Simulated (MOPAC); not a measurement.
**CHFSSe (SMILES FC(S)=[Se]): PM6-D3H4**

What is the adiabatic ionisation energy of CHFSSe at PM6-D3H4? 

The results are computed with MOPAC 23.2.5.

12 further runs of the same task are left out: 12 set aside as unsound or not needed.

### Step 1. The system as given

The species is CHFSSe (5 atoms), meant as a singlet with charge 0. As SMILES, `FC(S)=[Se]`. All atoms were displaced at random from a relaxed shape. The run starts from this shape.

Bond lengths: F1–C2 1.338 Å, C2–S3 1.719 Å, C2–Se4 1.751 Å, S3–H5 1.344 Å. Angles: F1–C2–S3 113.0°, F1–C2–Se4 122.8°, S3–C2–Se4 124.3°, C2–S3–H5 96.7°.

### Step 2. A structure relaxation at PM6-D3H4

Input file input.mop:

```
GNORM=0.02 MULLIK BONDS DISP EF CYCLES=300 PM6-D3H4 AUX(PRECISION=6) T=10M THREADS=1
PM6-D3H4 optimise
FC(S)=[Se]
F     -0.788217 +1    -0.412525 +1     1.034466 +1
C     -0.376602 +1    -0.192480 +1    -0.219001 +1
S      1.179263 +1     0.533541 +1    -0.296240 +1
Se    -1.344669 +1    -0.600851 +1    -1.619316 +1
H      1.379543 +1     0.616908 +1     1.029715 +1
```

Run with:

```sh
$ mopac input.mop
```

input.out:

```text
MOPAC v23.2.5
PM6-D3H4 CALCULATION RESULTS
[...]
 *  GNORM      - EXIT WHEN GRADIENT NORM DROPS BELOW 0.020
[...]
           Empirical Formula: C H F S Se  =     5 atoms
      MOLECULAR POINT GROUP   :   Cs
[...]
 CYCLE:     1 TIME:   0.008 TIME LEFT: 10.00M  GRAD.:    39.615 HEAT: -3.231280
[...]
 CYCLE:    21 TIME:   0.000 TIME LEFT: 10.00M  GRAD.:     0.012 HEAT: -6.179236
[...]
     SCF FIELD WAS ACHIEVED
[...]
                              SUM =         -6.17924 KCAL/MOL = FINAL HEAT OF FORMATION
          TOTAL ENERGY            =       -921.61018 EV
          ELECTRONIC ENERGY       =      -2122.19773 EV
          CORE-CORE REPULSION     =       1200.58756 EV
          COSMO AREA              =        114.44 SQUARE ANGSTROMS
          COSMO VOLUME            =        102.09 CUBIC ANGSTROMS
          GRADIENT NORM           =          0.01178          =       0.00527 PER ATOM
          IONIZATION POTENTIAL    =          8.900463 EV
          HOMO LUMO ENERGIES (EV) =         -8.900 -1.878
          NO. OF FILLED LEVELS    =         12
          MOLECULAR WEIGHT        =        143.0373         POINT GROUP:  Cs
[...]
                             CARTESIAN COORDINATES
   1    F       -0.762400793    -0.396819764     0.963330562
   2    C       -0.360547756    -0.179070504    -0.286809827
   3    S        1.244978717     0.564491197    -0.215411624
   4   Se       -1.411781368    -0.633848760    -1.620061904
   5    H        1.435422352     0.619939683     1.123374470
           Empirical Formula: C H F S Se  =     5 atoms
      MOLECULAR POINT GROUP   :   Cs
[...]
              NET ATOMIC CHARGES AND DIPOLE CONTRIBUTIONS
  ATOM NO.   TYPE          CHARGE      No. of ELECS.   s-Pop       p-Pop       d-Pop
    1          F          -0.152886        7.1529     1.96953     5.18336
    2          C           0.112756        3.8872     1.24081     2.64644
    3          S          -0.098491        6.0985     1.91985     4.03629     0.14235
    4         Se          -0.057499        6.0575     1.99323     4.06427
    5          H           0.196121        0.8039     0.80388
 DIPOLE           X         Y         Z       TOTAL
 POINT-CHG.     1.518     0.686     0.745     1.825
 HYBRID         0.393     0.166     0.642     0.771
 SUM            1.911     0.853     1.386     2.510
[...]
 * JOB ENDED NORMALLY *
[...]
```

Run time: 0.08 s. Hardware: 1 thread of Arm Neoverse V2, shared host.

Steps, from the record of the run:

| step | energy from the first frame kept (eV) | largest force (eV/Å) |
| --- | --- | --- |
| 0 | 0.0000 | 1.0634 |
| 1 | -0.0428 | 1.4251 |
| 2 | -0.0597 | 2.0748 |
| 3 | -0.1050 | 0.6745 |
| 4 | -0.1107 | 0.9609 |
| 5 | -0.1268 | 0.1608 |
| 6 | -0.1272 | 0.0787 |
| 7 | -0.1276 | 0.0402 |
| 8 | -0.1277 | 0.0168 |
| 9 | -0.1277 | 0.0085 |
| 10 | -0.1277 | 0.0087 |
| 11 | -0.1277 | 0.0134 |
| 12 | -0.1278 | 0.0136 |
| 13 | -0.1278 | 0.0114 |
| 14 | -0.1278 | 0.0060 |
| 15 | -0.1278 | 0.0060 |
| 16 | -0.1278 | 0.0062 |
| 17 | -0.1278 | 0.0117 |
| 18 | -0.1278 | 0.0045 |
| 19 | -0.1278 | 0.0008 |
| 20 | -0.1278 | 0.0003 |

After the run. Bond lengths: F1–C2 1.331 Å, C2–S3 1.771 Å, C2–Se4 1.758 Å, S3–H5 1.353 Å. Angles: F1–C2–S3 107.7°, F1–C2–Se4 119.3°, S3–C2–Se4 133.0°, C2–S3–H5 100.6°.

### Step 3. The doublet cation: a structure relaxation at PM6-D3H4

Input file job.mop:

```
DISP UHF DOUBLET CYCLES=300 CHARGE=1 GNORM=0.05 PM6-D3H4 THREADS=1 AUX(PRECISION=6)
CHFSSe, PM6-D3H4

F     -0.762401 +1    -0.396820 +1     0.963331 +1
C     -0.360548 +1    -0.179071 +1    -0.286810 +1
S      1.244979 +1     0.564491 +1    -0.215412 +1
Se    -1.411781 +1    -0.633849 +1    -1.620062 +1
H      1.435422 +1     0.619940 +1     1.123374 +1
```

Run with:

```sh
$ mopac job.mop
```

job.out:

```text
MOPAC v23.2.5
PM6-D3H4 CALCULATION RESULTS
[...]
 *  GNORM      - EXIT WHEN GRADIENT NORM DROPS BELOW 0.050
[...]
           Empirical Formula: C H F S Se  =     5 atoms
      MOLECULAR POINT GROUP   :   Cs
[...]
 CYCLE:     1 TIME:   0.016 TIME LEFT:  2.00D  GRAD.:    71.811 HEAT:  188.7789
[...]
 CYCLE:    18 TIME:   0.008 TIME LEFT:  2.00D  GRAD.:     0.048 HEAT:  186.4546
[...]
     SCF FIELD WAS ACHIEVED
[...]
                              SUM =        186.45459 KCAL/MOL = FINAL HEAT OF FORMATION
          TOTAL ENERGY            =       -913.25651 EV
          ELECTRONIC ENERGY       =      -2116.14728 EV
          CORE-CORE REPULSION     =       1202.89077 EV
          COSMO AREA              =        114.51 SQUARE ANGSTROMS
          COSMO VOLUME            =        101.90 CUBIC ANGSTROMS
          GRADIENT NORM           =          0.04808          =       0.02150 PER ATOM
          IONIZATION POTENTIAL    =         13.757565 EV
          ALPHA SOMO LUMO (EV)    =        -14.499 -6.609
          BETA  SOMO LUMO (EV)    =        -13.758 -7.860
          NO. OF ALPHA ELECTRONS  =         12
          NO. OF BETA  ELECTRONS  =         11
          MOLECULAR WEIGHT        =        143.0373         POINT GROUP:  Cs
[...]
                             CARTESIAN COORDINATES
   1    F       -0.787651617    -0.408483982     0.944903055
   2    C       -0.300153670    -0.151839059    -0.264206357
   3    S        1.239535799     0.561719574    -0.218121656
   4   Se       -1.420745960    -0.637913557    -1.618045567
   5    H        1.446612554     0.628179721     1.122785877
           Empirical Formula: C H F S Se  =     5 atoms
      MOLECULAR POINT GROUP   :   Cs
[...]
              NET ATOMIC CHARGES AND DIPOLE CONTRIBUTIONS
  ATOM NO.   TYPE          CHARGE      No. of ELECS.   s-Pop       p-Pop       d-Pop
    1          F          -0.049824        7.0498     1.97133     5.07849
    2          C          -0.042060        4.0421     1.23866     2.80340
    3          S           0.252541        5.7475     1.90706     3.66619     0.17421
    4         Se           0.634389        5.3656     1.99202     3.37359
    5          H           0.204954        0.7950     0.79505
 DIPOLE           X         Y         Z       TOTAL
 POINT-CHG.     1.855     0.872    -0.272     2.067
 HYBRID         0.535     0.228     0.779     0.972
 SUM            2.390     1.099     0.508     2.679
[...]
                    (S**2)  =    0.904577
[...]
 * JOB ENDED NORMALLY *
[...]
```

Run time: 0.1 s. Hardware: 1 thread of Arm Neoverse V2, shared host.

The path in brief:

| step | energy from the first frame kept (eV) | largest force (eV/Å) |
| --- | --- | --- |
| 0 | 0.0000 | 2.6014 |
| 1 | -0.0745 | 1.1768 |
| 2 | -0.0874 | 0.7864 |
| 3 | -0.0955 | 0.4578 |
| 4 | -0.0963 | 0.3684 |
| 5 | -0.0990 | 0.1757 |
| 6 | -0.1003 | 0.0798 |
| 7 | -0.1005 | 0.0332 |
| 8 | -0.1007 | 0.0230 |
| 9 | -0.1007 | 0.0194 |
| 10 | -0.1007 | 0.0260 |
| 11 | -0.1008 | 0.0145 |
| 12 | -0.1008 | 0.0102 |
| 13 | -0.1008 | 0.0058 |
| 14 | -0.1008 | 0.0047 |
| 15 | -0.1008 | 0.0031 |
| 16 | -0.1008 | 0.0016 |
| 17 | -0.1008 | 0.0013 |

After the run. Bond lengths: F1–C2 1.329 Å, C2–S3 1.698 Å, C2–Se4 1.823 Å, S3–H5 1.358 Å. Angles: F1–C2–S3 112.9°, F1–C2–Se4 113.5°, S3–C2–Se4 133.6°, C2–S3–H5 100.7°.

### Step 4. Summary of results

At PM6-D3H4:

```
                                                               quantity           value
                               run 1, PM6-D3H4: total energy at the end    -33.86855 Eh
                                         run 1, PM6-D3H4: dipole moment          2.51 D
                                           run 1, PM6-D3H4: HOMO energy        -8.90 eV
                                           run 1, PM6-D3H4: LUMO energy        -1.88 eV
                                         run 1, PM6-D3H4: HOMO–LUMO gap         7.02 eV
                                     run 1, PM6-D3H4: dispersion energy    -0.42 kJ/mol
                                     run 1, PM6-D3H4: heat of formation   -6.2 kcal/mol
                                doublet cation: total energy at the end    -33.56156 Eh
                             doublet cation: HOMO energy (over α and β)       -13.76 eV
                             doublet cation: LUMO energy (over α and β)        -7.86 eV
                                      doublet cation: dispersion energy    -0.44 kJ/mol
                                      doublet cation: heat of formation  186.5 kcal/mol
                                                   doublet cation: ⟨S²⟩           0.905
adiabatic ionisation energy (to the doublet cation, no zero-point term)        8.353 eV
```

The adiabatic ionisation energy (to the doublet cation, no zero-point term) is 8.35 eV (193 kcal/mol). The optimisation (run 1, PM6-D3H4) took 20 steps and changed the energy by -0.128 eV. Mulliken charges (run 1, PM6-D3H4) run from -0.18 on S3 to +0.27 on H5. ⟨S²⟩ (doublet cation) is 0.90 where a pure doublet has 0.75: the reference is spin-contaminated. The optimisation (doublet cation) took 17 steps and changed the energy by -0.101 eV.
